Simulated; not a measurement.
What does this script print? It uses the Python package of the program (0.2.0).

The script, `ch4fosb_torsion.py`:
```python
"""Energy of CH4FOSb as one group turns about a bond."""

import dft as az
from ase import Atoms

atoms = Atoms(["O", "C", "F", "Sb", "H", "H", "H", "H"], positions=[
    [1.2222, 0.662, 0.0466],
    [-0.1175, 0.6014, 0.571],
    [-0.9221, 1.6747, 0.1437],
    [-0.9714, -1.2472, -0.043],
    [1.0625, 0.7357, -0.9674],
    [-0.0458, 0.6322, 1.6777],
    [-0.6168, -0.9794, -1.7272],
    [0.481, -2.1364, 0.2429],
])

# relax first, so that the scan starts from a minimum
first = (
    az.Crystal.molecule_from_ase(atoms).calculation()
    .basis(gaussian="def2-SVP")
    .functional("pbe0")
    .relax(force_tolerance=0.02, max_steps=80)
)
atoms.positions = first.run().report["positions_ang"]

start = atoms.get_dihedral(0, 1, 3, 6)
energies = {}
for turn in range(0, 360, 40):
    turned = atoms.copy()
    turned.set_dihedral(0, 1, 3, 6, start + turn, indices=[3, 6, 7])
    job = az.Crystal.molecule_from_ase(turned).calculation().basis(gaussian="def2-SVP").functional("pbe0")
    energies[round((start + turn) % 360)] = job.run().report["free_energy_ev"]
floor = min(energies.values())
print("dihedral O0-C1-Sb3-H6 (deg)   E - E(min) (kcal/mol)")
for angle, e in sorted(energies.items()):
    print(f"{angle:8d} {23.060548 * (e - floor):14.3f}  " + "#" * int(30 * (e - floor) / max(max(energies.values()) - floor, 1e-9)))
```

```console
$ python ch4fosb_torsion.py
dihedral O0-C1-Sb3-H6 (deg)   E - E(min) (kcal/mol)
      33          1.919  ####################
      73          0.564  #####
     113          1.732  ##################
     153          2.877  ##############################
     193          1.877  ###################
     233          1.906  ###################
     273          1.070  ###########
     313          0.000
     353          1.382  ##############
```

Notes:
- The scan is rigid and the energies are electronic, in a modest basis. With rigid groups the curve can differ much from the relaxed path, the start wasn't checked as a minimum of this torsion, and equivalent turns needn't return to the same energy.
- def2 sets replace the cores of elements past krypton by effective core potentials.
- Finished in 92 s on 1 thread of Arm Neoverse V1, on a shared host, peak memory 0.26 GiB.

(Lines on the test bed's own set-up are left out of the output.)
